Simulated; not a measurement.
# NaBe4: a trial structure relaxed, part 2 of 3

Where does this trial cell of NaBe4 go when cell and atoms are let free?

DFT PBE, scalar-relativistic, plane waves, PAW. The steps go on from the part before.

## Step 3: Coarse relaxation

input.yaml, as its differences from that of step 2:

```diff
@@ -24 +24,6 @@
   eigenvalues: true
+relax:
+  adjacent_minimum: "off"
+  f_tol: 0.04
+  max_steps: 70
+  cell: { stress_tol: 0.4 }
```

Command:

```
$ dft run input.yaml --threads 1 --pin off --max-ram 2560MiB --backend cpu --events-out ev --progress --plain --runs-dir out
```

Standard output:

```text
Warning: RAYON_NUM_THREADS=1 ignored (pool sized by the plan → 1); use --threads N
Engine: dft, aarch64-unknown-linux-gnu
Pseudopotentials: kind: paw
Pseudopotential: Na, paw, valence charge 9, recommended cutoff 420 eV (normal), Na.paw
Pseudopotential: Be, paw, valence charge 2, recommended cutoff 420 eV (normal), Be.paw
Functional definition: PBE
  parameter kappa = 0.804
  parameter beta = 0.06672455060314922
  exchange = pbe_x(kappa = kappa, mu = beta*pi^2/3)
  correlation = pbe_c(beta = beta)
Crystal: 5 atoms, lattice volume = 47.508 Å³
Basis set: ecut = 420 eV, 925 PW (Γ), exchange–correlation on 50×50×50 points (8 copies of the dense FFT grid, shifted against one another)
Bands: 14, of which v1, the nominal top of the filled ones, is band 9 counted from 1 (8 counted from 0)
Symmetry: 48 space group operations
Space group: Pm-3m (ITA 221), of the structure as read, at distance tolerance 3.6e-5 Å
k-points: 20 of 216
Non-local potential: Na, projectors of the file, l = 0: 3, l = 1: 2, l = 2: 1
Non-local potential: Be, projectors of the file, l = 0: 2, l = 1: 2, l = 2: 1
PAW form: soft (Blöchl's): semilocal exchange-correlation on the pseudo side does not see the compensation charge
PAW one-centre angular grid: Na, 110 points (default); XC on 64 Gauss nodes
PAW one-centre angular grid: Be, 110 points (default); XC on 64 Gauss nodes
Initial density: superposition of atomic densities (neutral atoms: chi_scale 0, normalization atom), corrected by the library's trained network
Initial wavefunctions: pseudopotential atomic-orbital guess
Functional: x = pbe(κ = 0.804, μ = 0.2195149727645171), c = pbe(β = 0.06672455060314922)
SCF iter   1: F=—  HF=-1843.885523 eV  |F-HF|=—  |Δ(HF+E_count)|=         —  Δρ=7.52e-3  dr2=2.02e-2  ethr=1.77e-3  ⟨swp⟩=5.3  Hψ=1652  notcnv=0
preconditioner: auto → none  [metal: Δε(μ)=0.116 eV  Ē_g=7.741 eV  σ=0.100 eV  W_gap=0.48  n_scr=6 (ndim 8)  ℏωp=16.2 eV  f_vac=0.000  D(μ)=1.80/eV (n_scr^D=18)  sad-step TF]
SCF iter   2: F=—  HF=-1843.886035 eV  |F-HF|=—  |Δ(HF+E_count)|=   5.12e-4  Δρ=4.71e-3  dr2=7.85e-3  ethr=1.19e-4  ⟨swp⟩=1.0  Hψ=440  notcnv=0
SCF iter   3: F=—  HF=-1843.886621 eV  |F-HF|=—  |Δ(HF+E_count)|=   5.86e-4  Δρ=1.06e-3  dr2=4.29e-4  ethr=4.62e-5  ⟨swp⟩=2.6  Hψ=405  notcnv=0  defer=2
SCF iter   4: F=—  HF=-1843.886403 eV  |F-HF|=—  |Δ(HF+E_count)|=   2.18e-4  Δρ=2.44e-4  dr2=1.18e-5  ethr=2.52e-6  ⟨swp⟩=2.1  Hψ=408  notcnv=0
SCF iter   5: F=—  HF=-1843.886455 eV  |F-HF|=—  |Δ(HF+E_count)|=   5.18e-5  Δρ=1.36e-4  dr2=4.55e-6  ethr=6.92e-8  ⟨swp⟩=2.0  Hψ=432  notcnv=0
SCF iter   6: F=—  HF=-1843.886452 eV  |F-HF|=—  |Δ(HF+E_count)|=   3.03e-6  Δρ=3.37e-5  dr2=7.34e-7  ethr=2.68e-8  ⟨swp⟩=2.0  Hψ=425  notcnv=0
SCF iter   7: F=-1843.886451 eV  HF=-1843.886451 eV  |F-HF|=1.74e-8  |Δ(HF+E_count)|=   2.72e-7  Δρ=7.31e-6  dr2=1.74e-8  ethr=5.88e-10  ⟨swp⟩=5.2  Hψ=1227  notcnv=0
SCF 1 converged in 7 iterations: F = -1843.886451 eV  dr2 = 1.74e-8
relax step   1: F+E_penalty+E_count = -1843.88645141 eV  Δ(F+E_penalty+E_count) = +0.000e0 eV  max|allowed force component| = 3.172e-31 eV/Å  Δτ_max = 0.0000 Å  P = +44.605 GPa  Ω = 47.508 Å³  (7 SCF iters, dr2 threshold 1.00e-7 eV, accepted)
Crystal: 5 atoms, lattice volume = 53.615 Å³
Basis set: ecut = 420 eV, 1021 PW (Γ), exchange–correlation on 50×50×50 points (8 copies of the dense FFT grid, shifted against one another)
Initial density: handed on by an earlier stage of this run
Initial wavefunctions: those handed on with the density
iter 1 solved again at ethr=2.48e-4 eV; its pass at ethr=3.10e-3 eV (dr2=4.22e-2 eV) is discarded
SCF iter   1: F=—  HF=-1845.259368 eV  |F-HF|=—  |Δ(HF+E_count)|=         —  Δρ=6.78e-3  dr2=4.27e-2  ethr=2.48e-4  ⟨swp⟩=1.0  Hψ=1938  notcnv=0
preconditioner: auto → none  [insulator: Δε(μ)=0.209 eV  Ē_g=7.105 eV  σ=0.100 eV  W_gap=0.57  n_scr=6 (ndim 8)  ℏωp=15.2 eV  f_vac=0.000  D(μ)=0.76/eV (n_scr^D=0)  ε∞_Penn≈5.6]
SCF iter   2: F=—  HF=-1845.243174 eV  |F-HF|=—  |Δ(HF+E_count)|=   1.62e-2  Δρ=3.44e-3  dr2=5.68e-3  ethr=2.48e-4  ⟨swp⟩=2.5  Hψ=512  notcnv=0
SCF iter   3: F=—  HF=-1845.241453 eV  |F-HF|=—  |Δ(HF+E_count)|=   1.72e-3  Δρ=1.23e-3  dr2=7.70e-4  ethr=3.34e-5  ⟨swp⟩=2.2  Hψ=366  notcnv=0
SCF iter   4: F=—  HF=-1845.241208 eV  |F-HF|=—  |Δ(HF+E_count)|=   2.45e-4  Δρ=1.41e-4  dr2=8.16e-6  ethr=4.53e-6  ⟨swp⟩=2.7  Hψ=449  notcnv=0
SCF iter   5: F=—  HF=-1845.241360 eV  |F-HF|=—  |Δ(HF+E_count)|=   1.52e-4  Δρ=4.08e-5  dr2=6.18e-7  ethr=2.94e-9  ⟨swp⟩=6.1  Hψ=1409  notcnv=0
SCF iter   6: F=-1845.241360 eV  HF=-1845.241360 eV  |F-HF|=1.18e-10  |Δ(HF+E_count)|=   2.14e-7  Δρ=2.25e-6  dr2=1.32e-9  ethr=2.94e-9  ⟨swp⟩=5.0  Hψ=1151  notcnv=0
SCF 2 converged in 6 iterations: F = -1845.241360 eV  dr2 = 1.32e-9
relax step   2: F+E_penalty+E_count = -1845.24136018 eV  Δ(F+E_penalty+E_count) = -1.355e0 eV  max|allowed force component| = 1.364e-31 eV/Å  Δτ_max = 0.0000 Å  P = +27.651 GPa  Ω = 53.615 Å³  energy of the carried Pulay correction = -1.158e-3 eV  (6 SCF iters, dr2 threshold 5.00e-7 eV, accepted)
Crystal: 5 atoms, lattice volume = 61.420 Å³
Basis set: ecut = 420 eV, 1213 PW (Γ), exchange–correlation on 50×50×50 points (8 copies of the dense FFT grid, shifted against one another)
iter 1 solved again at ethr=2.16e-4 eV; its pass at ethr=3.10e-3 eV (dr2=3.67e-2 eV) is discarded
SCF iter   1: F=—  HF=-1846.239959 eV  |F-HF|=—  |Δ(HF+E_count)|=         —  Δρ=6.00e-3  dr2=3.72e-2  ethr=2.16e-4  ⟨swp⟩=1.0  Hψ=1948  notcnv=0
preconditioner: auto → none  [insulator: Δε(μ)=0.148 eV  Ē_g=6.456 eV  σ=0.100 eV  W_gap=0.59  n_scr=6 (ndim 8)  ℏωp=14.2 eV  f_vac=0.000  D(μ)=0.77/eV (n_scr^D=0)  ε∞_Penn≈5.8]
SCF iter   2: F=—  HF=-1846.225611 eV  |F-HF|=—  |Δ(HF+E_count)|=   1.43e-2  Δρ=3.07e-3  dr2=5.58e-3  ethr=2.16e-4  ⟨swp⟩=2.7  Hψ=510  notcnv=0
SCF iter   3: F=—  HF=-1846.223856 eV  |F-HF|=—  |Δ(HF+E_count)|=   1.76e-3  Δρ=9.60e-4  dr2=7.46e-4  ethr=3.28e-5  ⟨swp⟩=2.4  Hψ=382  notcnv=0
SCF iter   4: F=—  HF=-1846.223616 eV  |F-HF|=—  |Δ(HF+E_count)|=   2.40e-4  Δρ=1.51e-4  dr2=1.39e-5  ethr=4.39e-6  ⟨swp⟩=2.0  Hψ=371  notcnv=0
SCF iter   5: F=—  HF=-1846.223700 eV  |F-HF|=—  |Δ(HF+E_count)|=   8.37e-5  Δρ=4.36e-5  dr2=9.00e-7  ethr=8.15e-8  ⟨swp⟩=2.4  Hψ=455  notcnv=0
SCF iter   6: F=-1846.223700 eV  HF=-1846.223700 eV  |F-HF|=2.25e-9  |Δ(HF+E_count)|=   2.31e-7  Δρ=2.65e-6  dr2=4.27e-9  ethr=2.94e-9  ⟨swp⟩=5.0  Hψ=1226  notcnv=0
SCF 3 converged in 6 iterations: F = -1846.223700 eV  dr2 = 4.27e-9
relax step   3: F+E_penalty+E_count = -1846.22369986 eV  Δ(F+E_penalty+E_count) = -9.823e-1 eV  max|allowed force component| = 1.820e-31 eV/Å  Δτ_max = 0.0000 Å  P = +13.914 GPa  Ω = 61.420 Å³  energy of the carried Pulay correction = -2.450e-3 eV  (6 SCF iters, dr2 threshold 5.00e-7 eV, accepted)
Crystal: 5 atoms, lattice volume = 70.272 Å³
Basis set: ecut = 420 eV, 1357 PW (Γ), exchange–correlation on 50×50×50 points (8 copies of the dense FFT grid, shifted against one another)
iter 1 solved again at ethr=1.50e-4 eV; its pass at ethr=3.10e-3 eV (dr2=2.56e-2 eV) is discarded
SCF iter   1: F=—  HF=-1846.725438 eV  |F-HF|=—  |Δ(HF+E_count)|=         —  Δρ=4.73e-3  dr2=2.59e-2  ethr=1.50e-4  ⟨swp⟩=1.0  Hψ=1919  notcnv=0
preconditioner: auto → Resta (q_TF=auto, 2.154 Å⁻¹)  ε∞=6.1  [insulator: Δε(μ)=0.183 eV  Ē_g=5.864 eV  σ=0.100 eV  W_gap=0.77  n_scr=18 (ndim 8)  ℏωp=13.3 eV  f_vac=0.000  D(μ)=0.93/eV (n_scr^D=6)  ε∞_Penn≈6.1]
SCF iter   2: F=—  HF=-1846.717719 eV  |F-HF|=—  |Δ(HF+E_count)|=   7.72e-3  Δρ=3.00e-3  dr2=9.50e-3  ethr=1.50e-4  ⟨swp⟩=1.0  Hψ=280  notcnv=0
SCF iter   3: F=—  HF=-1846.713770 eV  |F-HF|=—  |Δ(HF+E_count)|=   3.95e-3  Δρ=4.63e-4  dr2=1.58e-4  ethr=5.59e-5  ⟨swp⟩=2.2  Hψ=359  notcnv=0
SCF iter   4: F=—  HF=-1846.713549 eV  |F-HF|=—  |Δ(HF+E_count)|=   2.21e-4  Δρ=9.52e-5  dr2=4.35e-6  ethr=9.27e-7  ⟨swp⟩=2.0  Hψ=449  notcnv=0
SCF iter   5: F=-1846.713546 eV  HF=-1846.713546 eV  |F-HF|=1.91e-8  |Δ(HF+E_count)|=   3.36e-6  Δρ=1.35e-5  dr2=1.30e-7  ethr=2.94e-9  ⟨swp⟩=6.0  Hψ=1350  notcnv=0
SCF 4 converged in 5 iterations: F = -1846.713546 eV  dr2 = 1.30e-7
relax step   4: F+E_penalty+E_count = -1846.71354600 eV  Δ(F+E_penalty+E_count) = -4.898e-1 eV  max|allowed force component| = 1.857e-31 eV/Å  Δτ_max = 0.0000 Å  P = +4.666 GPa  Ω = 70.272 Å³  energy of the carried Pulay correction = -3.712e-3 eV  (5 SCF iters, dr2 threshold 5.00e-7 eV, accepted)
Crystal: 5 atoms, lattice volume = 78.139 Å³
Basis set: ecut = 420 eV, 1551 PW (Γ), exchange–correlation on 50×50×50 points (8 copies of the dense FFT grid, shifted against one another)
iter 1 solved again at ethr=6.85e-5 eV; its pass at ethr=3.10e-3 eV (dr2=1.16e-2 eV) is discarded
SCF iter   1: F=—  HF=-1846.812948 eV  |F-HF|=—  |Δ(HF+E_count)|=         —  Δρ=3.09e-3  dr2=1.17e-2  ethr=6.85e-5  ⟨swp⟩=1.1  Hψ=1872  notcnv=0
preconditioner: auto → Resta (q_TF=auto, 2.116 Å⁻¹)  ε∞=6.4  [insulator: Δε(μ)=0.173 eV  Ē_g=5.432 eV  σ=0.100 eV  W_gap=0.78  n_scr=18 (ndim 8)  ℏωp=12.6 eV  f_vac=0.000  D(μ)=1.60/eV (n_scr^D=6)  ε∞_Penn≈6.4]
SCF iter   2: F=—  HF=-1846.809527 eV  |F-HF|=—  |Δ(HF+E_count)|=   3.42e-3  Δρ=1.96e-3  dr2=4.57e-3  ethr=6.85e-5  ⟨swp⟩=1.0  Hψ=280  notcnv=0
SCF iter   3: F=—  HF=-1846.807585 eV  |F-HF|=—  |Δ(HF+E_count)|=   1.94e-3  Δρ=1.39e-4  dr2=1.46e-5  ethr=2.69e-5  ⟨swp⟩=2.4  Hψ=359  notcnv=0
SCF iter   4: F=—  HF=-1846.807332 eV  |F-HF|=—  |Δ(HF+E_count)|=   2.53e-4  Δρ=5.75e-5  dr2=1.27e-6  ethr=8.61e-8  ⟨swp⟩=2.0  Hψ=451  notcnv=0
SCF iter   5: F=-1846.807332 eV  HF=-1846.807332 eV  |F-HF|=1.24e-8  |Δ(HF+E_count)|=   2.10e-8  Δρ=1.13e-5  dr2=1.04e-7  ethr=2.94e-9  ⟨swp⟩=5.2  Hψ=1227  notcnv=0
SCF 5 converged in 5 iterations: F = -1846.807332 eV  dr2 = 1.04e-7
relax step   5: F+E_penalty+E_count = -1846.80733178 eV  Δ(F+E_penalty+E_count) = -9.379e-2 eV  max|allowed force component| = 5.259e-31 eV/Å  Δτ_max = 0.0000 Å  P = -0.445 GPa  Ω = 78.139 Å³  energy of the carried Pulay correction = -4.689e-3 eV  (5 SCF iters, dr2 threshold 5.00e-7 eV, accepted)
Crystal: 5 atoms, lattice volume = 77.296 Å³
Basis set: ecut = 420 eV, 1503 PW (Γ), exchange–correlation on 50×50×50 points (8 copies of the dense FFT grid, shifted against one another)
iter 1 solved again at ethr=7.98e-7 eV; its pass at ethr=3.10e-3 eV (dr2=1.36e-4 eV) is discarded
SCF iter   1: F=—  HF=-1846.808881 eV  |F-HF|=—  |Δ(HF+E_count)|=         —  Δρ=2.99e-4  dr2=1.03e-4  ethr=7.98e-7  ⟨swp⟩=2.0  Hψ=1796  notcnv=0
preconditioner: auto → Resta (q_TF=auto, 2.120 Å⁻¹)  ε∞=6.4  [insulator: Δε(μ)=0.187 eV  Ē_g=5.471 eV  σ=0.100 eV  W_gap=0.81  n_scr=18 (ndim 8)  ℏωp=12.7 eV  f_vac=0.000  D(μ)=1.46/eV (n_scr^D=6)  ε∞_Penn≈6.4]
SCF iter   2: F=—  HF=-1846.808612 eV  |F-HF|=—  |Δ(HF+E_count)|=   2.69e-4  Δρ=1.87e-4  dr2=4.06e-5  ethr=6.08e-7  ⟨swp⟩=1.0  Hψ=280  notcnv=0
SCF iter   3: F=-1846.808594 eV  HF=-1846.808594 eV  |F-HF|=2.05e-7  |Δ(HF+E_count)|=   1.76e-5  Δρ=1.39e-5  dr2=2.49e-7  ethr=2.92e-9  ⟨swp⟩=4.2  Hψ=1472  notcnv=0
SCF 6 converged in 3 iterations: F = -1846.808594 eV  dr2 = 2.49e-7
relax step   6: F+E_penalty+E_count = -1846.80859406 eV  Δ(F+E_penalty+E_count) = -1.262e-3 eV  max|allowed force component| = 2.252e-31 eV/Å  Δτ_max = 0.0000 Å  P = +0.006 GPa  Ω = 77.296 Å³  energy of the carried Pulay correction = -4.590e-3 eV  (3 SCF iters, dr2 threshold 4.96e-7 eV, accepted)
Basis set: ecut = 420 eV, 1503 PW (Γ), exchange–correlation on 60×60×60 points (8 copies of the dense FFT grid, shifted against one another)
Initial wavefunctions: pseudopotential atomic-orbital guess (no wavefunctions were taken with the density)
iter 1 solved again at ethr=6.56e-6 eV; its pass at ethr=3.10e-3 eV (dr2=1.11e-3 eV) is discarded
SCF iter   1: F=—  HF=-1846.857824 eV  |F-HF|=—  |Δ(HF+E_count)|=         —  Δρ=2.11e-3  dr2=3.46e-4  ethr=6.56e-6  ⟨swp⟩=2.0  Hψ=2083  notcnv=0
preconditioner: auto → Resta (q_TF=auto, 2.120 Å⁻¹)  ε∞=6.4  [insulator: Δε(μ)=0.188 eV  Ē_g=5.468 eV  σ=0.100 eV  W_gap=0.81  n_scr=18 (ndim 8)  ℏωp=12.7 eV  f_vac=0.000  D(μ)=1.46/eV (n_scr^D=6)  ε∞_Penn≈6.4]
SCF iter   2: F=—  HF=-1846.862308 eV  |F-HF|=—  |Δ(HF+E_count)|=   4.48e-3  Δρ=9.47e-4  dr2=4.59e-5  ethr=2.03e-6  ⟨swp⟩=2.0  Hψ=364  notcnv=0
SCF iter   3: F=—  HF=-1846.863540 eV  |F-HF|=—  |Δ(HF+E_count)|=   1.23e-3  Δρ=2.67e-4  dr2=4.79e-6  ethr=2.70e-7  ⟨swp⟩=2.7  Hψ=472  notcnv=0
SCF iter   4: F=—  HF=-1846.863664 eV  |F-HF|=—  |Δ(HF+E_count)|=   1.24e-4  Δρ=1.33e-5  dr2=8.05e-8  ethr=2.82e-8  ⟨swp⟩=2.0  Hψ=364  notcnv=0
SCF iter   5: F=—  HF=-1846.863662 eV  |F-HF|=—  |Δ(HF+E_count)|=   2.40e-6  Δρ=1.97e-6  dr2=3.85e-9  ethr=4.73e-10  ⟨swp⟩=1.3  Hψ=310  notcnv=0
SCF iter   6: F=-1846.863662 eV  HF=-1846.863662 eV  |F-HF|=1.00e-11  |Δ(HF+E_count)|=  8.74e-10  Δρ=3.80e-7  dr2=1.42e-10  ethr=1.88e-11  ⟨swp⟩=4.0  Hψ=780  notcnv=0
SCF 7 converged in 6 iterations: F = -1846.863662 eV  dr2 = 1.42e-10
relax step   7: F+E_penalty+E_count = -1846.86366161 eV  Δ(F+E_penalty+E_count) = -5.507e-2 eV  max|allowed force component| = 1.200e-31 eV/Å  Δτ_max = 0.0000 Å  P = +0.953 GPa  Ω = 77.296 Å³  stress off target by 9.53e-1 GPa  SCF on the basis re-selected at this cell (its energy is not comparable with the rows above)  (6 SCF iters)
basis re-selected at this cell: Δ(F+E_penalty+E_count) = -5.507e-2 eV, ΔP = +0.948 GPa vs the last step (what re-selecting the basis moved, of the pressure what is left beyond the Pulay correction that the steps carried, after the strain that the cell walked since its last selection, with what the two solves' SCF thresholds leave and, on support functions, any second-order correction that the steps lacked; it is no measure of the basis error at this ecutwfc). The dense FFT grid was sized anew with the basis: this SCF ran on 30×30×30 points, the steps before it on 25×25×25, so part of this shift can come from that change (see relax.cell in the input reference). This SCF's stress stands 9.53e-1 GPa from its target on what of the cell is left free (relax.cell.stress_tol is 4.00e-1 GPa) and its largest allowed force component is 1.20e-31 eV/Å (relax.f_tol is 4.00e-2 eV/Å): not within both, so this SCF does not close the relaxation
Crystal: 5 atoms, lattice volume = 79.071 Å³
Basis set: ecut = 420 eV, 1551 PW (Γ), exchange–correlation on 60×60×60 points (8 copies of the dense FFT grid, shifted against one another)
iter 1 solved again at ethr=2.81e-6 eV; its pass at ethr=3.10e-3 eV (dr2=4.78e-4 eV) is discarded
SCF iter   1: F=—  HF=-1846.869882 eV  |F-HF|=—  |Δ(HF+E_count)|=         —  Δρ=6.14e-4  dr2=4.70e-4  ethr=2.81e-6  ⟨swp⟩=2.0  Hψ=1879  notcnv=0
preconditioner: auto → Resta (q_TF=auto, 2.112 Å⁻¹)  ε∞=6.4  [insulator: Δε(μ)=0.158 eV  Ē_g=5.380 eV  σ=0.100 eV  W_gap=0.73  n_scr=18 (ndim 8)  ℏωp=12.5 eV  f_vac=0.000  D(μ)=1.73/eV (n_scr^D=6)  ε∞_Penn≈6.4]
SCF iter   2: F=—  HF=-1846.869657 eV  |F-HF|=—  |Δ(HF+E_count)|=   2.25e-4  Δρ=3.78e-4  dr2=1.73e-4  ethr=2.76e-6  ⟨swp⟩=1.0  Hψ=280  notcnv=0
SCF iter   3: F=—  HF=-1846.869592 eV  |F-HF|=—  |Δ(HF+E_count)|=   6.49e-5  Δρ=4.47e-5  dr2=2.11e-6  ethr=1.02e-6  ⟨swp⟩=2.5  Hψ=362  notcnv=0
SCF iter   4: F=-1846.869591 eV  HF=-1846.869591 eV  |F-HF|=2.33e-8  |Δ(HF+E_count)|=   1.01e-6  Δρ=1.31e-5  dr2=7.03e-8  ethr=2.94e-9  ⟨swp⟩=5.4  Hψ=1330  notcnv=0
SCF 8 converged in 4 iterations: F = -1846.869591 eV  dr2 = 7.03e-8
relax step   8: F+E_penalty+E_count = -1846.86959130 eV  Δ(F+E_penalty+E_count) = -5.930e-3 eV  max|allowed force component| = 1.274e-31 eV/Å  Δτ_max = 0.0000 Å  P = +0.180 GPa  Ω = 79.071 Å³  energy of the carried Pulay correction = -2.626e-4 eV  (4 SCF iters, dr2 threshold 5.00e-7 eV, accepted)
iter 1 solved again at ethr=1.69e-6 eV; its pass at ethr=3.10e-3 eV (dr2=2.87e-4 eV) is discarded
SCF iter   1: F=—  HF=-1846.869790 eV  |F-HF|=—  |Δ(HF+E_count)|=         —  Δρ=1.97e-4  dr2=7.58e-7  ethr=1.69e-6  ⟨swp⟩=2.1  Hψ=2161  notcnv=0
eigensolver tolerance schedule: the retry pair's looser diagonalisation over-reported the residual by 378.28 of it (diagonalisation noise at 0.26 of the residual, at the tolerance the schedule requests for it); recorded, not acted on — ethr = c·dr2/N_el stays at c = 1.0e-1
preconditioner: auto → Resta (q_TF=auto, 2.112 Å⁻¹)  ε∞=6.4  [insulator: Δε(μ)=0.157 eV  Ē_g=5.379 eV  σ=0.100 eV  W_gap=0.73  n_scr=18 (ndim 8)  ℏωp=12.5 eV  f_vac=0.000  D(μ)=1.73/eV (n_scr^D=6)  ε∞_Penn≈6.4]
SCF iter   2: F=—  HF=-1846.869800 eV  |F-HF|=—  |Δ(HF+E_count)|=   1.05e-5  Δρ=9.93e-5  dr2=1.99e-7  ethr=4.46e-9  ⟨swp⟩=2.0  Hψ=433  notcnv=0
SCF iter   3: F=—  HF=-1846.869836 eV  |F-HF|=—  |Δ(HF+E_count)|=   3.54e-5  Δρ=5.78e-6  dr2=3.54e-9  ethr=1.17e-9  ⟨swp⟩=2.0  Hψ=434  notcnv=0
SCF iter   4: F=-1846.869836 eV  HF=-1846.869836 eV  |F-HF|=5.81e-10  |Δ(HF+E_count)|=   1.08e-7  Δρ=8.19e-7  dr2=3.27e-10  ethr=1.88e-11  ⟨swp⟩=4.0  Hψ=799  notcnv=0
SCF 9 converged in 4 iterations: F = -1846.869836 eV  dr2 = 3.27e-10
relax step   9: F+E_penalty+E_count = -1846.86983593 eV  Δ(F+E_penalty+E_count) = -2.446e-4 eV  max|allowed force component| = 2.284e-31 eV/Å  Δτ_max = 0.0000 Å  P = +0.178 GPa  Ω = 79.071 Å³  stress off target by 1.78e-1 GPa  SCF on the basis re-selected at this cell (its energy is not comparable with the rows above)  (4 SCF iters)
basis re-selected at this cell: Δ(F+E_penalty+E_count) = -2.446e-4 eV, ΔP = -0.003 GPa vs the last step (what re-selecting the basis moved, of the pressure what is left beyond the Pulay correction that the steps carried, after the strain that the cell walked since its last selection, with what the two solves' SCF thresholds leave and, on support functions, any second-order correction that the steps lacked; it is no measure of the basis error at this ecutwfc). This SCF's stress stands 1.78e-1 GPa from its target on what of the cell is left free (relax.cell.stress_tol is 4.00e-1 GPa) and its largest allowed force component is 2.28e-31 eV/Å (relax.f_tol is 4.00e-2 eV/Å): within both
SCF converged after 4 iterations
Free energy (F): -1846.869836 eV
Harris-Foulkes:  -1846.869836 eV  (|F-HF|=5.81e-10)
Internal energy: -1846.861183 eV  (E = F + TS)
E sigma→0 (E₀):  -1846.865509 eV
Entropy (-TS):   -0.008653 eV (-1.731 meV/atom)
Fermi energy:    3.502084 eV
--- Per-component energies (eV) ---
  E_band       = -219.474115
  E_kinetic    = 180.417481
  E_local      = -1590.061606  (includes V_loc(G=0)·N_el)
  E_nonlocal   = 136.403773
  E_hartree    = 608.295329
  E_xc         = -107.407180
  E_vxc        = -119.571647  (∫ρ·V_xc dr)
  E_paw        = -500.135482  (= ΣΔE_a)
  E_vpaw       = -43.252732  (= ΣTr[D̂ρ^β])
  E_aug_tail   = -0.000042  (compensation charges beyond the density's cutoff)
  E_ewald      = -574.373456
  E_smearing   = -0.008653  (= −TS)
  E_closure    = 0.000000  (closes the sum)
  Σ components = -1846.869836   (vs F -1846.869836, Δ=0.00e0)
--- Forces (eV/Å), atoms counted from 1 ---
  atom   1  Na    -0.00000000    -0.00000000    -0.00000000
  atom   2  Be     0.00000000     0.00000000    -0.00000000
  atom   3  Be     0.00000000     0.00000000     0.00000000
  atom   4  Be     0.00000000     0.00000000    -0.00000000
  atom   5  Be    -0.00000000    -0.00000000     0.00000000
  max |Σ_I F_I| component: 1.56e-31 eV/Å
--- Stress (GPa, compression-positive) ---
        0.177507      -0.000000      -0.000000
        0.000000       0.177507       0.000000
       -0.000000       0.000000       0.177507
  P = ⅓ Tr σ = 0.1775 GPa (1.775 kbar)
--- Band table (eV; the first three rows and the last of 20) ---
  k-point 0: bands = ["-49.3246", "-21.3317", "-21.3317", "-21.3317", "-3.5214", "2.4424", "2.4424", "2.4424", "4.1354", "4.1354", "5.1709", "8.2472", "8.2472", "8.2472"]
  k-point 1: bands = ["-49.3247", "-21.3315", "-21.3315", "-21.3308", "-3.3222", "1.1953", "2.6411", "2.6411", "4.2882", "4.8115", "6.0718", "7.1889", "7.1889", "7.6919"]
  k-point 2: bands = ["-49.3248", "-21.3310", "-21.3310", "-21.3290", "-2.7291", "-0.4129", "3.2350", "3.2350", "4.7297", "5.3483", "5.5879", "5.5879", "6.6498", "6.8975"]
  k-point 19: bands = ["-49.3253", "-21.3259", "-21.3259", "-21.3259", "1.3031", "1.3031", "1.3031", "1.4066", "1.9559", "1.9559", "1.9559", "2.5064", "9.3500", "9.3500"]
--- Relaxed structure (7 steps of the walk, 7 accepted, 2 SCFs on fresh bases) ---
  F+E_penalty+E_count = -1846.86983593 eV   max|allowed force component| = 2.284e-31 eV/Å   (the final SCF, on the basis selected at the relaxed cell)
  cell:  # Å, volume = 79.0713 Å³
    - [4.292130915155708, -4.403558570760398e-33, 1.6049416203226967e-33]
    - [-3.889977252257135e-33, 4.292130915155708, 0.0]
    - [1.0913603018194339e-33, 0.0, 4.292130915155708]
  atoms:
    - { symbol: Na, position: [-1.3471311746181836e-34, 7.444672280784682e-35, -1.0369364962521628e-34] }
    - { symbol: Be, position: [0.5, -9.394467401942187e-35, -6.203893567320433e-36] }
    - { symbol: Be, position: [2.0206967619272776e-34, 0.5, -1.7725410192350556e-36] }
    - { symbol: Be, position: [2.0206967619272947e-34, 4.785860751933036e-35, 0.5] }
    - { symbol: Be, position: [0.5, 0.5, 0.5] }
```

Run time: 8.7 s. Hardware: 1 thread of Arm Neoverse V2, shared host; peak memory 0.32 GiB.

Step by step:

| step | energy from step 1 (eV/cell) | largest force component (eV/Å) | pressure (GPa) | volume (Å³) |
| --- | --- | --- | --- | --- |
| 1 | 0.0000 | 0.0000 | 44.61 | 47.51 |
| 2 | -1.3549 | 0.0000 | 27.65 | 53.62 |
| 3 | -2.3372 | 0.0000 | 13.91 | 61.42 |
| 4 | -2.8271 | 0.0000 | 4.67 | 70.27 |
| 5 | -2.9209 | 0.0000 | -0.45 | 78.14 |
| 6 | -2.9221 | 0.0000 | 0.01 | 77.30 |
| 7 | -2.9772 | 0.0000 | 0.95 | 77.30 |
| 8 | -2.9831 | 0.0000 | 0.18 | 79.07 |
| 9 | -2.9834 | 0.0000 | 0.18 | 79.07 |

Step 1 is the start. Steps 7, 9 each repeat the geometry before them on a plane-wave basis chosen anew, so the energy can jump there without any move.

|  | before | after | change |
| --- | --- | --- | --- |
| a (Å) | 3.622 | 4.292 | +18.5 % |
| b (Å) | 3.622 | 4.292 | +18.5 % |
| c (Å) | 3.622 | 4.292 | +18.5 % |
| volume (Å³/atom) | 9.50 | 15.81 | +66.4 % |
| shortest distance (Å) | 1.811 | 2.146 | +18.5 % |
| space group (0.01 Å) | Pm-3m | Pm-3m | same |

The run keeps the 48 symmetry operations of the start, so it could not have lowered the symmetry.

(Part 2 of 3 ends here.)
